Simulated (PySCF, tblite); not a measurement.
# C6H10Cl2Zn, a complex of two parts: infrared bands, NMR shifts and interaction energy, part 2 of 3

tblite 0.8.0 and PySCF 2.14.0. Atoms count from 0, parts from 1. Earlier steps stand in the parts before.

## 5. Interaction energy: PBE0-D3(BJ)/def2-SVP

What the job is given:

```
{"job": {"kind": "inter", "xc": "PBE0", "basis": "def2-SVP", "disp": "d3bj", "pairs": false}, "charge": 0, "multiplicity": 1, "parts": [{"atoms": "0-15", "charge": 0, "multiplicity": 1}, {"atoms": "16-18", "charge": 0, "multiplicity": 1}]}
C     -2.739712     0.020954     0.324315
C     -1.682257    -0.771324    -0.357218
C     -0.347708    -0.593421    -0.299209
C      0.346965     0.473336     0.421414
C      1.677701     0.661756     0.441032
C      2.729204    -0.169888    -0.201646
H     -2.341689     0.845776     0.904737
H     -3.437268     0.408446    -0.418036
H     -3.305578    -0.623381     0.996454
H     -2.056140    -1.559828    -1.000231
H      0.271673    -1.216560    -0.933601
H     -0.277748     1.223559     0.890767
H      2.055539     1.534714     0.959788
H      3.417600    -0.536777     0.558520
H      2.330306    -1.025353    -0.735505
H      3.304613     0.445896    -0.892839
Cl     1.792222    -2.790177     1.983276
Zn     0.051327    -1.510426     1.961482
Cl    -1.398332    -0.933168     3.455518
```

Method: PBE0-D3(BJ)/def2-SVP interaction energy, counterpoise and uncorrected, gas phase.

The program printed:

```text
part 1, own basis, geometry of the cluster
coarse grid: 12720 points
cycle   1  E = -234.0848493208  dE =  5.015e-01  |g| = 3.652e-01  |ddm| = 4.027e+00
cycle   2  E = -234.0886343311  dE = -3.785e-03  |g| = 3.605e-01  |ddm| = 8.356e-01
cycle   3  E = -234.1246508875  dE = -3.602e-02  |g| = 3.585e-02  |ddm| = 4.210e-01
cycle   4  E = -234.1247367333  dE = -8.585e-05  |g| = 3.098e-02  |ddm| = 6.324e-02
cycle   5  E = -234.1249823530  dE = -2.456e-04  |g| = 4.375e-03  |ddm| = 3.163e-02
cycle   6  E = -234.1249870902  dE = -4.737e-06  |g| = 6.713e-04  |ddm| = 5.291e-03
final grid: 120968 points
cycle   7  E = -234.1613719092  dE = -2.965e-05  |g| = 7.572e-03  |ddm| = 3.107e-02
cycle   8  E = -234.1613714733  dE =  4.359e-07  |g| = 7.771e-03  |ddm| = 1.527e-02
cycle   9  E = -234.1613877683  dE = -1.629e-05  |g| = 4.750e-04  |ddm| = 7.831e-03
cycle  10  E = -234.1613878107  dE = -4.240e-08  |g| = 2.675e-04  |ddm| = 7.594e-04
cycle  11  E = -234.1613878304  dE = -1.971e-08  |g| = 4.204e-05  |ddm| = 3.168e-04
cycle  12  E = -234.1613878308  dE = -4.260e-10  |g| = 1.355e-05  |ddm| = 5.559e-05
converged SCF energy = -234.1613878308

part 2, own basis, geometry of the cluster
coarse grid: 20072 points
cycle   1  E = -2698.7086128805  dE = -2.565e-01  |g| = 5.545e-01  |ddm| = 2.031e+00
cycle   2  E = -2698.6331937365  dE =  7.542e-02  |g| = 8.256e-01  |ddm| = 1.731e+00
cycle   3  E = -2698.7878037501  dE = -1.546e-01  |g| = 3.498e-02  |ddm| = 1.003e+00
cycle   4  E = -2698.7879122018  dE = -1.085e-04  |g| = 1.984e-02  |ddm| = 4.612e-02
cycle   5  E = -2698.7879932108  dE = -8.101e-05  |g| = 2.134e-03  |ddm| = 2.261e-02
cycle   6  E = -2698.7879944056  dE = -1.195e-06  |g| = 4.255e-04  |ddm| = 2.822e-03
final grid: 36536 points
cycle   7  E = -2698.7879693427  dE = -1.018e-07  |g| = 4.167e-04  |ddm| = 1.010e-03
cycle   8  E = -2698.7879693234  dE =  1.936e-08  |g| = 5.634e-04  |ddm| = 9.743e-04
cycle   9  E = -2698.7879693819  dE = -5.848e-08  |g| = 5.724e-05  |ddm| = 5.273e-04
cycle  10  E = -2698.7879693825  dE = -6.225e-10  |g| = 7.939e-06  |ddm| = 4.550e-05
converged SCF energy = -2698.7879693825

part 1, own basis, relaxed alone
coarse grid: 12720 points
cycle   1  E = -234.0843262391  dE =  5.407e-01  |g| = 3.709e-01  |ddm| = 4.043e+00
cycle   2  E = -234.0875376339  dE = -3.211e-03  |g| = 3.690e-01  |ddm| = 8.549e-01
cycle   3  E = -234.1252540961  dE = -3.772e-02  |g| = 4.063e-02  |ddm| = 4.383e-01
cycle   4  E = -234.1254163750  dE = -1.623e-04  |g| = 3.212e-02  |ddm| = 6.877e-02
cycle   5  E = -234.1256801096  dE = -2.637e-04  |g| = 4.084e-03  |ddm| = 3.243e-02
cycle   6  E = -234.1256841829  dE = -4.073e-06  |g| = 6.112e-04  |ddm| = 5.149e-03
final grid: 120968 points
cycle   7  E = -234.1621030044  dE = -2.904e-05  |g| = 7.460e-03  |ddm| = 3.146e-02
cycle   8  E = -234.1621027317  dE =  2.727e-07  |g| = 7.622e-03  |ddm| = 1.504e-02
cycle   9  E = -234.1621184608  dE = -1.573e-05  |g| = 2.291e-04  |ddm| = 7.679e-03
cycle  10  E = -234.1621184726  dE = -1.173e-08  |g| = 8.117e-05  |ddm| = 3.426e-04
cycle  11  E = -234.1621184741  dE = -1.582e-09  |g| = 2.569e-05  |ddm| = 1.132e-04
cycle  12  E = -234.1621184743  dE = -1.500e-10  |g| = 1.071e-05  |ddm| = 4.301e-05
converged SCF energy = -234.1621184743

part 2, own basis, relaxed alone
coarse grid: 20072 points
cycle   1  E = -2698.7109331903  dE = -2.126e-01  |g| = 5.573e-01  |ddm| = 2.040e+00
cycle   2  E = -2698.6413893519  dE =  6.954e-02  |g| = 8.182e-01  |ddm| = 1.689e+00
cycle   3  E = -2698.7883569220  dE = -1.470e-01  |g| = 3.679e-02  |ddm| = 9.688e-01
cycle   4  E = -2698.7884860926  dE = -1.292e-04  |g| = 1.933e-02  |ddm| = 4.741e-02
cycle   5  E = -2698.7885650550  dE = -7.896e-05  |g| = 2.083e-03  |ddm| = 2.256e-02
cycle   6  E = -2698.7885661685  dE = -1.113e-06  |g| = 4.086e-04  |ddm| = 2.698e-03
final grid: 36536 points
cycle   7  E = -2698.7885407712  dE = -5.019e-08  |g| = 4.161e-04  |ddm| = 9.907e-04
cycle   8  E = -2698.7885407497  dE =  2.153e-08  |g| = 5.774e-04  |ddm| = 9.774e-04
cycle   9  E = -2698.7885408092  dE = -5.958e-08  |g| = 5.236e-05  |ddm| = 5.201e-04
cycle  10  E = -2698.7885408098  dE = -5.648e-10  |g| = 6.981e-06  |ddm| = 4.679e-05
converged SCF energy = -2698.7885408098

cluster
final grid: 157504 points
cycle   1  E = -2932.9825015384  dE = -3.714e-02  |g| = 1.719e-01  |ddm| = 1.843e+00
cycle   2  E = -2932.9742434306  dE =  8.258e-03  |g| = 2.460e-01  |ddm| = 6.310e-01
cycle   3  E = -2932.9899540139  dE = -1.571e-02  |g| = 3.566e-02  |ddm| = 3.342e-01
cycle   4  E = -2932.9902613178  dE = -3.073e-04  |g| = 5.319e-03  |ddm| = 4.913e-02
cycle   5  E = -2932.9902662516  dE = -4.934e-06  |g| = 3.023e-03  |ddm| = 8.828e-03
cycle   6  E = -2932.9902678287  dE = -1.577e-06  |g| = 9.858e-04  |ddm| = 4.300e-03
cycle   7  E = -2932.9902680839  dE = -2.552e-07  |g| = 2.696e-04  |ddm| = 1.434e-03
cycle   8  E = -2932.9902681033  dE = -1.936e-08  |g| = 7.685e-05  |ddm| = 3.860e-04
cycle   9  E = -2932.9902681044  dE = -1.065e-09  |g| = 2.435e-05  |ddm| = 1.308e-04
cycle  10  E = -2932.9902681045  dE = -1.523e-10  |g| = 4.038e-06  |ddm| = 4.415e-05
converged SCF energy = -2932.9902681045

part 1 in the basis of the cluster
final grid: 157504 points
cycle   1  E = -234.1624172026  dE = -1.019e-03  |g| = 2.899e-03  |ddm| = 1.933e-01
cycle   2  E = -234.1624222680  dE = -5.065e-06  |g| = 1.742e-03  |ddm| = 9.155e-03
cycle   3  E = -234.1624228314  dE = -5.633e-07  |g| = 1.126e-03  |ddm| = 3.194e-03
cycle   4  E = -234.1624231465  dE = -3.151e-07  |g| = 3.954e-04  |ddm| = 1.447e-03
cycle   5  E = -234.1624231873  dE = -4.082e-08  |g| = 2.513e-05  |ddm| = 3.950e-04
cycle   6  E = -234.1624231875  dE = -1.613e-10  |g| = 7.337e-06  |ddm| = 6.120e-05
converged SCF energy = -234.1624231875

part 2 in the basis of the cluster
final grid: 157504 points
cycle   1  E = -2698.7996719853  dE = -1.170e-02  |g| = 2.661e-02  |ddm| = 1.113e+00
cycle   2  E = -2698.7997406300  dE = -6.864e-05  |g| = 2.748e-02  |ddm| = 6.158e-02
cycle   3  E = -2698.7998437926  dE = -1.032e-04  |g| = 4.002e-03  |ddm| = 2.242e-02
cycle   4  E = -2698.7998451521  dE = -1.359e-06  |g| = 1.942e-03  |ddm| = 5.661e-03
cycle   5  E = -2698.7998460837  dE = -9.316e-07  |g| = 2.633e-04  |ddm| = 3.162e-03
cycle   6  E = -2698.7998461049  dE = -2.119e-08  |g| = 3.678e-05  |ddm| = 4.526e-04
cycle   7  E = -2698.7998461053  dE = -3.429e-10  |g| = 6.193e-06  |ddm| = 5.113e-05
converged SCF energy = -2698.7998461053

Interaction energy (kcal/mol)
  counterpoise      -22.436
  uncorrected       -30.530
  dispersion part    -4.866
  deformation         0.856
  binding           -21.580

Decomposition of the uncorrected value (kcal/mol)
  electrostatic     -24.942
  Pauli              27.460
  orbital           -28.182
  dispersion         -4.866

Charge of each part in the cluster: 0.160 -0.160
```

Run time: 60 s. Hardware: 1 thread of Arm Neoverse V1, shared host; peak memory 0.61 GiB.

Contacts at this geometry (a selection, picked against the atoms' radii; other short pairs can be missing):

| atoms | distance (Å) | kind (by distance and angle) | angle (°) |
| --- | --- | --- | --- |
| C2···Zn17 | 2.47 | inside the van der Waals sum | – |
| C3···Zn17 | 2.53 | inside the van der Waals sum | – |
| C1···Zn17 | 2.99 | inside the van der Waals sum | – |
| C4···Zn17 | 3.11 | inside the van der Waals sum | – |

The decomposition goes in steps from the parts' own densities: electrostatics between them unchanged, then the rise on making their orbitals orthogonal (called Pauli here; it holds the exchange-correlation between the parts too, so it can be small or negative at long range), then orbital relaxation, then the dispersion term. Charges of the parts share the cluster's density out in proportion to the parts' own densities.

The SCF energies in the log hold no dispersion term; the tabulated energies do.

The parts:

| part | SMILES | deformation (kcal/mol) | HOMO alone (eV) | charge in the cluster (e) |
| --- | --- | --- | --- | --- |
| 1 | C/C=C\C=C/C | 0.48 | -6.14 | 0.160 |
| 2 | [Cl][Zn][Cl] | 0.38 | -8.47 | -0.160 |

## 6. Interaction energy: TPSS-D3(BJ)/def2-SVP

Settings changed since step 5:

```diff
@@ -1,2 +1,2 @@
-{"job": {"kind": "inter", "xc": "PBE0", "basis": "def2-SVP", "disp": "d3bj", "pairs": false}, "charge": 0, "multiplicity": 1, "parts": [{"atoms": "0-15", "charge": 0, "multiplicity": 1}, {"atoms": "16-18", "charge": 0, "multiplicity": 1}]}
+{"job": {"kind": "inter", "xc": "TPSS", "basis": "def2-SVP", "disp": "d3bj"}, "charge": 0, "multiplicity": 1, "parts": [{"atoms": "0-15", "charge": 0, "multiplicity": 1}, {"atoms": "16-18", "charge": 0, "multiplicity": 1}]}
 C     -2.739712     0.020954     0.324315
```

With the program's defaults for keys left out, this is: TPSS-D3(BJ)/def2-SVP interaction energy, counterpoise and uncorrected, gas phase.

The program printed:

```text
part 1, own basis, geometry of the cluster
coarse grid: 55800 points
cycle   1  E = -234.4272494571  dE =  2.899e-01  |g| = 4.892e-01  |ddm| = 4.131e+00
cycle   2  E = -234.3906877846  dE =  3.656e-02  |g| = 6.123e-01  |ddm| = 1.354e+00
cycle   3  E = -234.4993992612  dE = -1.087e-01  |g| = 6.950e-02  |ddm| = 8.010e-01
cycle   4  E = -234.4998663927  dE = -4.671e-04  |g| = 5.607e-02  |ddm| = 1.302e-01
cycle   5  E = -234.5007198965  dE = -8.535e-04  |g| = 7.915e-03  |ddm| = 5.920e-02
cycle   6  E = -234.5007342939  dE = -1.440e-05  |g| = 2.594e-03  |ddm| = 1.100e-02
cycle   7  E = -234.5007360459  dE = -1.752e-06  |g| = 1.003e-03  |ddm| = 3.891e-03
final grid: 120968 points
cycle   8  E = -234.5008798358  dE =  2.113e-06  |g| = 2.827e-03  |ddm| = 4.769e-03
cycle   9  E = -234.5008618558  dE =  1.798e-05  |g| = 8.109e-03  |ddm| = 1.228e-02
cycle  10  E = -234.5008823089  dE = -2.045e-05  |g| = 1.931e-04  |ddm| = 9.132e-03
cycle  11  E = -234.5008823187  dE = -9.855e-09  |g| = 4.781e-05  |ddm| = 2.285e-04
cycle  12  E = -234.5008823193  dE = -6.033e-10  |g| = 8.955e-06  |ddm| = 5.497e-05
converged SCF energy = -234.5008823193

part 2, own basis, geometry of the cluster
coarse grid: 20072 points
cycle   1  E = -2699.2626919515  dE = -2.026e-01  |g| = 7.610e-01  |ddm| = 2.072e+00
cycle   2  E = -2698.8261717705  dE =  4.365e-01  |g| = 1.520e+00  |ddm| = 2.731e+00
cycle   3  E = -2699.3836798625  dE = -5.575e-01  |g| = 8.879e-02  |ddm| = 2.081e+00
cycle   4  E = -2699.3854965913  dE = -1.817e-03  |g| = 6.549e-02  |ddm| = 2.419e-01
cycle   5  E = -2699.3866220362  dE = -1.125e-03  |g| = 6.907e-03  |ddm| = 8.213e-02
cycle   6  E = -2699.3866318053  dE = -9.769e-06  |g| = 1.429e-03  |ddm| = 8.467e-03
final grid: 36536 points
cycle   7  E = -2699.3867452261  dE = -5.083e-08  |g| = 1.685e-03  |ddm| = 4.502e-03
cycle   8  E = -2699.3867445303  dE =  6.957e-07  |g| = 2.209e-03  |ddm| = 5.746e-03
cycle   9  E = -2699.3867460166  dE = -1.486e-06  |g| = 3.220e-04  |ddm| = 3.652e-03
cycle  10  E = -2699.3867460408  dE = -2.422e-08  |g| = 8.272e-05  |ddm| = 4.082e-04
cycle  11  E = -2699.3867460418  dE = -9.386e-10  |g| = 5.357e-06  |ddm| = 4.733e-05
converged SCF energy = -2699.3867460418

part 1, own basis, relaxed alone
coarse grid: 55800 points
cycle   1  E = -234.4255127724  dE =  3.234e-01  |g| = 4.958e-01  |ddm| = 4.150e+00
cycle   2  E = -234.3863147310  dE =  3.920e-02  |g| = 6.246e-01  |ddm| = 1.382e+00
cycle   3  E = -234.4992659522  dE = -1.130e-01  |g| = 7.923e-02  |ddm| = 8.319e-01
cycle   4  E = -234.5001529956  dE = -8.870e-04  |g| = 5.568e-02  |ddm| = 1.396e-01
cycle   5  E = -234.5009881757  dE = -8.352e-04  |g| = 7.380e-03  |ddm| = 5.823e-02
cycle   6  E = -234.5010018772  dE = -1.370e-05  |g| = 1.039e-03  |ddm| = 9.995e-03
cycle   7  E = -234.5010021493  dE = -2.721e-07  |g| = 3.752e-04  |ddm| = 1.708e-03
final grid: 120968 points
cycle   8  E = -234.5011731222  dE = -3.704e-08  |g| = 5.266e-04  |ddm| = 2.318e-03
cycle   9  E = -234.5011730618  dE =  6.043e-08  |g| = 7.061e-04  |ddm| = 1.367e-03
cycle  10  E = -234.5011731931  dE = -1.313e-07  |g| = 1.227e-04  |ddm| = 8.240e-04
cycle  11  E = -234.5011731977  dE = -4.573e-09  |g| = 1.331e-05  |ddm| = 1.492e-04
cycle  12  E = -234.5011731977  dE = -4.093e-11  |g| = 6.439e-06  |ddm| = 1.980e-05
converged SCF energy = -234.5011731977

part 2, own basis, relaxed alone
coarse grid: 20072 points
cycle   1  E = -2699.2641874674  dE = -1.634e-01  |g| = 7.703e-01  |ddm| = 2.082e+00
cycle   2  E = -2698.8612366977  dE =  4.030e-01  |g| = 1.500e+00  |ddm| = 2.653e+00
cycle   3  E = -2699.3842127038  dE = -5.230e-01  |g| = 8.361e-02  |ddm| = 2.002e+00
cycle   4  E = -2699.3858612861  dE = -1.649e-03  |g| = 6.108e-02  |ddm| = 2.275e-01
cycle   5  E = -2699.3868406605  dE = -9.794e-04  |g| = 6.604e-03  |ddm| = 7.760e-02
cycle   6  E = -2699.3868494683  dE = -8.808e-06  |g| = 1.351e-03  |ddm| = 7.914e-03
final grid: 36536 points
cycle   7  E = -2699.3869225458  dE = -1.250e-08  |g| = 1.559e-03  |ddm| = 3.951e-03
cycle   8  E = -2699.3869220768  dE =  4.690e-07  |g| = 2.010e-03  |ddm| = 4.834e-03
cycle   9  E = -2699.3869231721  dE = -1.095e-06  |g| = 1.954e-04  |ddm| = 2.958e-03
cycle  10  E = -2699.3869231825  dE = -1.041e-08  |g| = 6.258e-05  |ddm| = 2.981e-04
cycle  11  E = -2699.3869231831  dE = -6.539e-10  |g| = 4.327e-06  |ddm| = 5.157e-05
converged SCF energy = -2699.3869231831

cluster
final grid: 157504 points
cycle   1  E = -2933.9118596617  dE = -3.490e-02  |g| = 2.172e-01  |ddm| = 2.173e+00
cycle   2  E = -2933.8725688417  dE =  3.929e-02  |g| = 4.327e-01  |ddm| = 1.005e+00
cycle   3  E = -2933.9241814833  dE = -5.161e-02  |g| = 6.608e-02  |ddm| = 5.739e-01
cycle   4  E = -2933.9252471674  dE = -1.066e-03  |g| = 1.044e-02  |ddm| = 9.650e-02
cycle   5  E = -2933.9252525835  dE = -5.416e-06  |g| = 8.340e-03  |ddm| = 2.067e-02
cycle   6  E = -2933.9252713142  dE = -1.873e-05  |g| = 2.781e-03  |ddm| = 1.258e-02
cycle   7  E = -2933.9252733524  dE = -2.038e-06  |g| = 5.914e-04  |ddm| = 3.570e-03
cycle   8  E = -2933.9252734129  dE = -6.055e-08  |g| = 1.487e-04  |ddm| = 8.553e-04
cycle   9  E = -2933.9252734181  dE = -5.215e-09  |g| = 3.185e-05  |ddm| = 2.943e-04
cycle  10  E = -2933.9252734184  dE = -2.992e-10  |g| = 7.311e-06  |ddm| = 6.287e-05
converged SCF energy = -2933.9252734184

part 1 in the basis of the cluster
final grid: 157504 points
cycle   1  E = -234.5019029225  dE = -1.012e-03  |g| = 2.627e-03  |ddm| = 1.902e-01
cycle   2  E = -234.5019020433  dE =  8.792e-07  |g| = 3.375e-03  |ddm| = 8.402e-03
cycle   3  E = -234.5019050761  dE = -3.033e-06  |g| = 1.112e-03  |ddm| = 5.035e-03
cycle   4  E = -234.5019053985  dE = -3.224e-07  |g| = 3.258e-04  |ddm| = 1.461e-03
cycle   5  E = -234.5019054252  dE = -2.666e-08  |g| = 8.175e-05  |ddm| = 3.671e-04
cycle   6  E = -234.5019054263  dE = -1.124e-09  |g| = 5.194e-05  |ddm| = 1.615e-04
cycle   7  E = -234.5019054271  dE = -8.243e-10  |g| = 6.343e-06  |ddm| = 6.496e-05
converged SCF energy = -234.5019054271

part 2 in the basis of the cluster
final grid: 157504 points
cycle   1  E = -2699.3997522145  dE = -1.301e-02  |g| = 3.755e-02  |ddm| = 1.315e+00
cycle   2  E = -2699.3995083983  dE =  2.438e-04  |g| = 5.738e-02  |ddm| = 8.777e-02
cycle   3  E = -2699.3999813824  dE = -4.730e-04  |g| = 4.178e-03  |ddm| = 4.668e-02
cycle   4  E = -2699.3999836338  dE = -2.251e-06  |g| = 1.911e-03  |ddm| = 7.442e-03
cycle   5  E = -2699.3999845800  dE = -9.462e-07  |g| = 4.808e-04  |ddm| = 4.038e-03
cycle   6  E = -2699.3999846544  dE = -7.445e-08  |g| = 5.162e-05  |ddm| = 8.306e-04
cycle   7  E = -2699.3999846553  dE = -8.854e-10  |g| = 7.402e-06  |ddm| = 8.897e-05
converged SCF energy = -2699.3999846553

Interaction energy (kcal/mol)
  counterpoise      -21.396
  uncorrected       -30.340
  dispersion part    -6.723
  deformation         0.352
  binding           -21.044

Decomposition of the uncorrected value (kcal/mol)
  electrostatic     -24.471
  Pauli              31.169
  orbital           -30.315
  dispersion         -6.723

Charge of each part in the cluster: 0.169 -0.169
```

Wall time 1.7 min (1 thread of Arm Neoverse V1, shared host); peak memory 0.55 GiB.

Counterpoise interaction energy: -21.40 kcal/mol.

(Part 2 of 3 ends here.)
